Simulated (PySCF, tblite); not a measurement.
# C6H9GeN: geometry, infrared bands and NMR shifts

Wanted: the infrared bands and NMR shifts of C6H9GeN (`C#C[C@H]1[CH2][GeH2][N]1C=C`), by calculation.

Programs: tblite 0.8.0 and PySCF 2.14.0, with density-fitted response routines of our own. Each step states its level of theory. These are calculated values for one molecule in the gas phase, unless marked as measured. Atoms are numbered from 0 throughout.

**1. The starting structure**

17 atoms, charge 0, multiplicity 1; geometry from: force field or distance geometry start.

Bonds of the start (Å): C0–C1 1.23, C1–C2 1.46, C2–C3 1.55, C3–Ge4 1.95, Ge4–N5 1.83, N5–C6 1.42, C6–C7 1.34, N5–C2 1.46, C0–H8 1.06, C2–H9 1.11, C3–H10 1.10, C3–H11 1.08, Ge4–H12 1.53, Ge4–H13 1.53, C6–H14 1.07, C7–H15 1.07, C7–H16 1.09.

**2. Optimising the geometry with GFN2-xTB**

The job: settings as JSON, then the geometry in Å.

```
{"job": {"kind": "relax", "xc": "GFN2-xTB", "basis": "xTB"}, "charge": 0, "multiplicity": 1}
C      0.268400     2.478300     2.087600
C     -0.247000     1.540000     1.483200
C     -0.813300     0.390200     0.783100
C     -1.626000     0.880100    -0.442900
Ge    -0.982400    -0.805500    -1.174900
N      0.231000    -0.396000     0.135600
C      1.574900    -0.617000     0.526100
C      2.062600    -1.852900     0.351400
H      0.684100     3.302700     2.614200
H     -1.474800    -0.237900     1.422600
H     -2.708400     0.818700    -0.239400
H     -1.257800     1.781700    -0.901000
H     -0.478800    -0.718200    -2.621600
H     -1.937800    -1.969300    -0.898300
H      2.225500     0.120600     0.959100
H      3.066300    -2.098600     0.635600
H      1.406700    -2.604900    -0.080800
```

Launch:

```
> OMP_NUM_THREADS=1 python probes_run.py task.json out
```

One launch serves the whole session: the jobs run in the order shown.

Standard output:

```text
step      E/eV     max force
  0    -602.13007    2.988
  1    -602.16541    7.883
  2    -602.40823    1.730
  3    -602.49054    0.930
  4    -602.56782    0.725
  5    -602.64656    0.873
  6    -602.68126    0.488
  7    -602.71508    0.505
  8    -602.74423    0.707
  9    -602.77262    0.633
 10    -602.79141    0.316
 11    -602.80501    0.307
 12    -602.81532    0.281
 13    -602.82539    0.281
 14    -602.83405    0.220
 15    -602.84127    0.194
 16    -602.84780    0.204
 17    -602.85394    0.211
 18    -602.85989    0.203
 19    -602.86602    0.199
 20    -602.87282    0.210
 21    -602.88044    0.214
 22    -602.88836    0.216
 23    -602.89640    0.245
 24    -602.90487    0.232
 25    -602.91337    0.242
 26    -602.92060    0.213
 27    -602.92598    0.170
 28    -602.93068    0.174
 29    -602.93619    0.233
 30    -602.94271    0.239
 31    -602.94918    0.205
 32    -602.95472    0.263
 33    -602.95999    0.301
 34    -602.96598    0.294
 35    -602.97338    0.158
 36    -602.97771    0.184
 37    -602.98257    0.188
 38    -602.98714    0.224
 39    -602.99158    0.186
 40    -602.99601    0.194
 41    -603.00040    0.185
 42    -603.00495    0.151
 43    -603.00763    0.122
 44    -603.00936    0.075
 45    -603.01091    0.084
 46    -603.01254    0.117
 47    -603.01401    0.102
 48    -603.01523    0.111
 49    -603.01629    0.080
 50    -603.01745    0.101
 51    -603.01850    0.093
 52    -603.01956    0.117
 53    -603.02073    0.139
 54    -603.02211    0.122
 55    -603.02348    0.099
 56    -603.02471    0.108
 57    -603.02587    0.103
 58    -603.02721    0.160
 59    -603.02884    0.143
 60    -603.03056    0.142
 61    -603.03192    0.120
 62    -603.03278    0.106
 63    -603.03365    0.167
 64    -603.03472    0.188
 65    -603.03633    0.111
 66    -603.03722    0.100
 67    -603.03811    0.098
 68    -603.03860    0.109
 69    -603.03916    0.118
 70    -603.03981    0.105
 71    -603.04047    0.083
 72    -603.04094    0.049
 73    -603.04125    0.052
 74    -603.04155    0.055
 75    -603.04197    0.069
 76    -603.04254    0.057
 77    -603.04315    0.062
 78    -603.04374    0.064
 79    -603.04433    0.069
 80    -603.04499    0.065
 81    -603.04578    0.080
 82    -603.04658    0.094
 83    -603.04731    0.065
 84    -603.04789    0.065
 85    -603.04845    0.056
 86    -603.04897    0.064
 87    -603.04953    0.051
 88    -603.04992    0.048
 89    -603.05014    0.033
 90    -603.05024    0.030
 91    -603.05034    0.024
 92    -603.05044    0.032
 93    -603.05053    0.025
 94    -603.05057    0.013
 95    -603.05060    0.012
 96    -603.05063    0.011
 97    -603.05065    0.012
 98    -603.05067    0.011
 99    -603.05070    0.011
100    -603.05073    0.012
101    -603.05075    0.009
```

The steps of the relaxation: (not every step is listed)

```csv
step,energy from step 0 (eV),largest force (eV/Å)
0,0.0000,2.9881
1,-0.0353,7.8831
2,-0.2782,1.7301
3,-0.3605,0.9296
4,-0.4377,0.7247
5,-0.5165,0.8729
6,-0.5512,0.4885
7,-0.5850,0.5047
8,-0.6142,0.7072
16,-0.7177,0.2042
24,-0.7748,0.2322
32,-0.8246,0.2632
40,-0.8659,0.1938
48,-0.8852,0.1108
56,-0.8946,0.1083
64,-0.9046,0.1882
72,-0.9109,0.0495
80,-0.9149,0.0654
88,-0.9198,0.0481
96,-0.9206,0.0110
97,-0.9206,0.0124
98,-0.9206,0.0112
99,-0.9206,0.0114
100,-0.9207,0.0124
101,-0.9207,0.0086
```

Close pairs (by a distance rule), those that changed most:

```csv
bond,before (Å),after (Å),change (Å)
C2–Ge4,2.300,2.494,+0.194
N5–C6,1.417,1.370,-0.047
C3–Ge4,1.947,1.990,+0.043
C0–C1,1.229,1.197,-0.032
Ge4–H12,1.534,1.517,-0.017
C3–H10,1.103,1.087,-0.016
C2–H9,1.114,1.099,-0.015
C0–H8,1.063,1.049,-0.014
```

The next job starts from the end point, and lists it.

**3. Harmonic vibrations with GFN2-xTB**

The job: settings as JSON, then the geometry in Å.

```
{"job": {"kind": "ir", "xc": "GFN2-xTB", "basis": "xTB"}, "charge": 0, "multiplicity": 1}
C      0.548571     2.684759     1.493709
C     -0.090105     1.698580     1.264435
C     -0.805089     0.480825     0.940412
C     -1.848888     0.683469    -0.184556
Ge    -0.832359    -0.613996    -1.300426
N      0.056916    -0.517755     0.298405
C      1.194846    -1.012189     0.879940
C      2.010299    -1.871560     0.281167
H      1.092213     3.555769     1.709763
H     -1.253220     0.084392     1.862780
H     -2.852594     0.389734     0.113552
H     -1.876505     1.710087    -0.543351
H     -0.033139    -0.154948    -2.505302
H     -1.392920    -1.992612    -1.596001
H      1.386467    -0.647883     1.883303
H      2.888803    -2.253717     0.764228
H      1.799704    -2.210925    -0.722505
```

Standard output:

```text
mode    cm-1     km/mol
  1      46.7      0.13
  2      69.4      0.45
  3     131.5      0.93
  4     155.0      2.59
  5     177.0      7.29
  6     209.0      2.47
  7     347.0     11.32
  8     371.2     11.74
  9     412.3      6.94
 10     466.7     14.80
 11     483.6     40.50
 12     514.0      2.38
 13     578.3     29.60
 14     589.9    205.74
 15     641.7      1.24
 16     648.1     20.79
 17     672.5      6.96
 18     697.9     22.33
 19     734.0     63.75
 20     772.7     21.35
 21     817.5    270.98
 22     884.4     21.38
 23     966.6      6.36
 24     973.6     10.50
 25    1047.2      1.27
 26    1084.5      4.67
 27    1100.3      7.16
 28    1156.4     15.00
 29    1206.9      2.51
 30    1267.1    112.89
 31    1285.8     10.29
 32    1291.4     61.10
 33    1404.5     75.71
 34    1433.8      1.73
 35    1694.6    235.52
 36    1839.7    253.45
 37    1886.5    603.55
 38    2281.5      3.64
 39    2851.7     64.81
 40    2997.4     33.52
 41    3002.2     14.56
 42    3025.8     42.26
 43    3063.3     60.75
 44    3154.3     38.07
 45    3391.7      2.42
```

Which atoms move in the most intense modes:

| cm⁻¹ | km/mol | atoms |
| --- | --- | --- |
| 590 | 205.7 | H13 46 %, H12 39 % |
| 818 | 271.0 | H13 50 %, H12 46 % |
| 1267 | 112.9 | H14 36 %, N5 31 %, H9 16 % |
| 1404 | 75.7 | H15 41 %, H16 32 %, C6 12 % |
| 1695 | 235.5 | C6 54 %, C7 37 % |
| 1840 | 253.4 | H12 53 %, H13 46 % |
| 1886 | 603.5 | H13 52 %, H12 46 % |
| 2852 | 64.8 | H9 93 % |

**4. Shielding tensors: PBE0/pcSseg-1**

The job, as its differences from that of step 3:

```diff
@@ -1,2 +1,2 @@
-{"job": {"kind": "ir", "xc": "GFN2-xTB", "basis": "xTB"}, "charge": 0, "multiplicity": 1}
+{"job": {"kind": "nmr", "xc": "PBE0", "basis": "pcSseg-1"}, "charge": 0, "multiplicity": 1}
 C      0.548571     2.684759     1.493709
```

Level: GIAO PBE0/pcSseg-1 NMR shielding, non-relativistic, gas phase.

Standard output:

```text
coarse grid: 65864 points
cycle   1  E = -2364.7163133966  dE =  5.316e-01  |g| = 9.810e-01  |ddm| = 4.090e+00
cycle   2  E = -2364.6796165152  dE =  3.670e-02  |g| = 1.032e+00  |ddm| = 1.443e+00
cycle   3  E = -2364.8219085772  dE = -1.423e-01  |g| = 1.034e-01  |ddm| = 8.370e-01
cycle   4  E = -2364.8232193330  dE = -1.311e-03  |g| = 6.007e-02  |ddm| = 1.249e-01
cycle   5  E = -2364.8240105977  dE = -7.913e-04  |g| = 2.017e-02  |ddm| = 5.771e-02
cycle   6  E = -2364.8241038311  dE = -9.323e-05  |g| = 4.969e-03  |ddm| = 1.771e-02
cycle   7  E = -2364.8241092887  dE = -5.458e-06  |g| = 1.266e-03  |ddm| = 5.293e-03
final grid: 139632 points
cycle   8  E = -2364.8241098893  dE =  1.852e-07  |g| = 1.657e-03  |ddm| = 3.650e-03
cycle   9  E = -2364.8241089933  dE =  8.960e-07  |g| = 2.610e-03  |ddm| = 3.608e-03
cycle  10  E = -2364.8241104208  dE = -1.427e-06  |g| = 5.097e-04  |ddm| = 2.226e-03
cycle  11  E = -2364.8241104824  dE = -6.166e-08  |g| = 6.249e-05  |ddm| = 3.877e-04
cycle  12  E = -2364.8241104834  dE = -9.786e-10  |g| = 1.073e-05  |ddm| = 6.776e-05
converged SCF energy = -2364.8241104834

GIAO shielding tensors (ppm)
atom      isotropic    diamagn.    paramagn.     s11        s22        s33       span
  0 C      106.371     257.945    -151.574     43.688     45.714    229.712    186.024
  1 C       95.439     264.299    -168.860    -10.763     -2.264    299.344    310.107
  2 C      131.578     241.113    -109.535    102.329    128.943    163.463     61.135
  3 C      163.157     254.474     -91.317    136.316    156.292    196.862     60.546
  4 Ge    1382.682    2757.205   -1374.522   1320.867   1333.551   1493.629    172.762
  5 N      171.409     333.265    -161.857    131.160    144.816    238.250    107.089
  6 C       40.401     250.528    -210.127    -69.371     57.865    132.711    202.082
  7 C      100.636     255.986    -155.350      9.897    125.388    166.624    156.727
  8 H       29.681      34.392      -4.711     24.998     25.033     39.011     14.013
  9 H       27.129      28.076      -0.948     23.540     25.961     31.886      8.346
 10 H       29.276      30.181      -0.904     25.705     26.377     35.747     10.041
 11 H       29.635      30.334      -0.699     25.669     27.911     35.326      9.658
 12 H       25.813      29.410      -3.597     19.891     20.818     36.731     16.840
 13 H       26.022      29.187      -3.165     20.080     20.749     37.237     17.157
 14 H       25.284      30.412      -5.127     22.882     23.959     29.012      6.130
 15 H       27.736      29.131      -1.394     25.491     25.754     31.963      6.472
 16 H       27.993      33.070      -5.077     25.400     25.447     33.133      7.733
```

Run time: 48 s. Hardware: 1 thread of Arm Neoverse V2, shared host; peak memory 0.93 GiB.

The references, computed at this level on geometries of the same kind, shield at (ppm): 1H TMS 31.72, 13C TMS 186.9, 15N NH3 267.7, 73Ge GeMe4 1331. Their shielding less the atom's gives the shift. The references are single molecules in the gas phase, so shifts against H2O, NH3, PH3, H3PO4 or CFCl3 are not on the usual liquid scales and can be off by tens of ppm.

```csv
atoms,environment,σ (ppm),δ (ppm)
C6,alkene carbon bearing nitrogen,40.4,146.5
C1,alkyne carbon,95.4,91.5
C7,β carbon of an enol-ether or enamine type C=C,100.6,86.3
C0,terminal alkyne carbon,106.4,80.6
C2,propargylic sp3 CH bonded to N,131.6,55.3
C3,sp3 CH2 bonded to Ge,163.2,23.8
H14,hydrogen on an alkene carbon bearing nitrogen,25.28,6.43
H12,"hydrogen on a germanium bonded to C, N, in a 4-membered ring",25.81,5.90
H13,"hydrogen on a germanium bonded to C, N, in a 4-membered ring",26.02,5.70
H9,hydrogen on a propargylic sp3 CH bonded to N,27.13,4.59
H15,hydrogen on a β carbon of an enol-ether or enamine type C=C,27.74,3.98
H16,hydrogen on a β carbon of an enol-ether or enamine type C=C,27.99,3.72
H10,hydrogen on an sp3 CH2 bonded to Ge,29.28,2.44
H11,hydrogen on an sp3 CH2 bonded to Ge,29.64,2.08
H8,hydrogen on a terminal alkyne carbon,29.68,2.04
Ge4,"germanium bonded to C, N, 2 H, in a 4-membered ring",1383,-52
N5,enamine nitrogen,171.4,96.3
```

The run also stored atomic charges by several schemes (e):

```csv
atoms,Mulliken,IAO,Hirshfeld,ESP fit
C0,-0.37,-0.24,-0.11,-0.39
C1,0.31,-0.04,-0.04,-0.10
C2,0.00,-0.01,0.03,0.32
C3,-0.41,-0.50,-0.14,-0.47
Ge4,0.64,0.74,0.41,0.49
N5,-0.82,-0.42,-0.15,-0.27
C6,0.13,-0.03,-0.01,0.00
C7,-0.27,-0.42,-0.17,-0.67
```

Mayer bond orders: C0–C1 2.53, C1–C2 0.94, C2–C3 0.98, C3–Ge4 0.96, Ge4–N5 0.78, N5–C6 1.04, C6–C7 1.88, N5–C2 0.96.

Ring of atoms C2, C3, Ge4, N5: NICS(0) -4.5, NICS(1) -1.2, NICS(1)zz 3.3 ppm (means of both faces).

Orbitals, density, ELF and potential are computed afterwards from the orbital file.

Frontier orbitals at PBE0/pcSseg-1, with the share of their density that lies nearest to each atom:

```csv
orbital,energy (eV),lies on
HOMO,-5.66,N5 34 %; C7 32 %; C6 11 %
LUMO,-0.30,"Ge4 25 %; H12, H13 about 14 % each; C3 9 %"
```

ELF in a plane through or near 7 of the atoms.

Values, 10 rows by 14 columns:
```
0.00 0.00 0.00 0.00 0.00 0.00 0.00 0.00 0.00 0.00 0.00 0.00 0.00 0.00
0.00 0.00 0.00 0.00 0.02 0.53 0.41 0.01 0.00 0.00 0.00 0.00 0.00 0.00
0.00 0.00 0.00 0.00 0.92 1.00 0.98 0.25 0.14 0.07 0.01 0.00 0.00 0.00
0.00 0.00 0.00 0.00 0.26 0.87 0.20 0.29 0.76 0.61 0.13 0.01 0.00 0.00
0.00 0.00 0.04 0.51 0.09 0.20 0.83 0.16 0.78 0.61 0.44 0.02 0.00 0.00
0.00 0.00 0.08 0.69 0.58 0.45 0.66 0.79 0.69 0.59 0.17 0.02 0.00 0.00
0.00 0.01 0.94 1.00 0.52 0.59 0.72 0.02 0.63 0.70 0.73 0.28 0.00 0.00
0.00 0.00 0.42 0.87 0.03 0.14 0.50 0.02 0.56 0.67 0.46 0.09 0.00 0.00
0.00 0.00 0.00 0.00 0.00 0.00 0.00 0.00 0.08 0.11 0.04 0.00 0.00 0.00
0.00 0.00 0.00 0.00 0.00 0.00 0.00 0.00 0.00 0.00 0.00 0.00 0.00 0.00
```
The map spans 11.8 Å across and 10.8 Å up, centred on the molecule. Atoms in the plane (x, y in Å): C1 (1.6, -1.1), C3 (1.5, 1.4), N5 (-0.5, 0.1), C6 (-1.4, -0.9), C7 (-2.6, -0.8), H13 (-1.2, 2.8), H15 (-3.3, -1.6).

log10 of the density (e/Å³) in the same plane.

Values, 10 rows by 14 columns:
```
-4.0 -4.0 -4.0 -4.0 -4.0 -4.0 -4.0 -4.0 -4.0 -4.0 -4.0 -4.0 -4.0 -4.0
-4.0 -4.0 -4.0 -3.9 -2.8 -2.1 -2.1 -2.6 -3.2 -3.7 -4.0 -4.0 -4.0 -4.0
-4.0 -4.0 -4.0 -3.1 -1.7 -0.3 -0.4 -1.2 -1.6 -1.8 -2.4 -3.5 -4.0 -4.0
-4.0 -4.0 -3.9 -2.9 -1.8 -0.6 -0.1 -0.3 -0.2 -0.3 -1.3 -2.6 -4.0 -4.0
-4.0 -3.7 -2.4 -1.5 -1.5 -1.0  0.0 -0.4  0.2 -0.1 -1.1 -2.5 -4.0 -4.0
-4.0 -3.0 -1.7 -0.3  0.0  0.0  0.5  0.1  0.2 -0.3 -1.4 -2.4 -3.9 -4.0
-4.0 -2.8 -1.1  0.2 -0.1  0.0 -0.3 -1.2 -0.1  0.2 -0.7 -1.9 -3.3 -4.0
-4.0 -3.5 -2.1 -1.5 -1.8 -1.6 -1.5 -1.9 -1.2 -0.7 -1.1 -2.1 -3.4 -4.0
-4.0 -4.0 -3.9 -3.5 -3.5 -3.3 -3.3 -3.1 -2.3 -2.0 -2.2 -3.0 -4.0 -4.0
-4.0 -4.0 -4.0 -4.0 -4.0 -4.0 -4.0 -4.0 -4.0 -3.9 -4.0 -4.0 -4.0 -4.0
```
The map spans 11.8 Å across and 10.8 Å up, centred on the molecule. Atoms in the plane (x, y in Å): C1 (1.6, -1.1), C3 (1.5, 1.4), N5 (-0.5, 0.1), C6 (-1.4, -0.9), C7 (-2.6, -0.8), H13 (-1.2, 2.8), H15 (-3.3, -1.6).

On the surface of density 0.002 e/bohr³ the electrostatic potential runs from -1.11 V near C7 to 1.50 V near Ge4.

**5. Outcome**

```
                                 quantity                                                     value
strongest single infrared mode (GFN2-xTB)                                     1886 cm⁻¹, 604 km/mol
             zero-point energy (GFN2-xTB)                                             77.0 kcal/mol
   13C shifts against TMS (PBE0/pcSseg-1)                   146.5, 91.5, 86.3, 80.6, 55.3, 23.8 ppm
    1H shifts against TMS (PBE0/pcSseg-1)  6.43, 5.90, 5.70, 4.59, 3.98, 3.72, 2.44, 2.08, 2.04 ppm
73Ge shifts against GeMe4 (PBE0/pcSseg-1)                                                   -52 ppm
   15N shifts against NH3 (PBE0/pcSseg-1)                                                  96.3 ppm
    surface potential, least and greatest                                        -1.11 V and 1.50 V
```

**Reading.** The optimisation took 101 steps and gained 0.921 eV; among the close pairs (by a distance rule), C2–Ge4 changed most, from 2.300 to 2.494 Å. No mode is imaginary among the 45: a minimum at this level. The strongest single mode, at 1886 cm⁻¹, moves mainly H13 and H12. GFN2-xTB is a fitted tight-binding method: band positions and strengths are rough. Its intensities can rank the bands wrongly. The most deshielded carbon is C6 (alkene carbon bearing nitrogen), at 146.5 ppm: an sp2 carbon further deshielded by the attached heteroatom. H14 (hydrogen on an alkene carbon bearing nitrogen) lies farthest downfield among hydrogen, at 6.43 ppm; a vinylic proton, deshielded by the sp2 carbon and the C=C anisotropy. At PBE0/pcSseg-1: The largest span, 310 ppm, is at C1, where the paramagnetic term is -169 ppm. Spin-orbit coupling is left out, which matters for shieldings and couplings at and beside the heavy atoms.
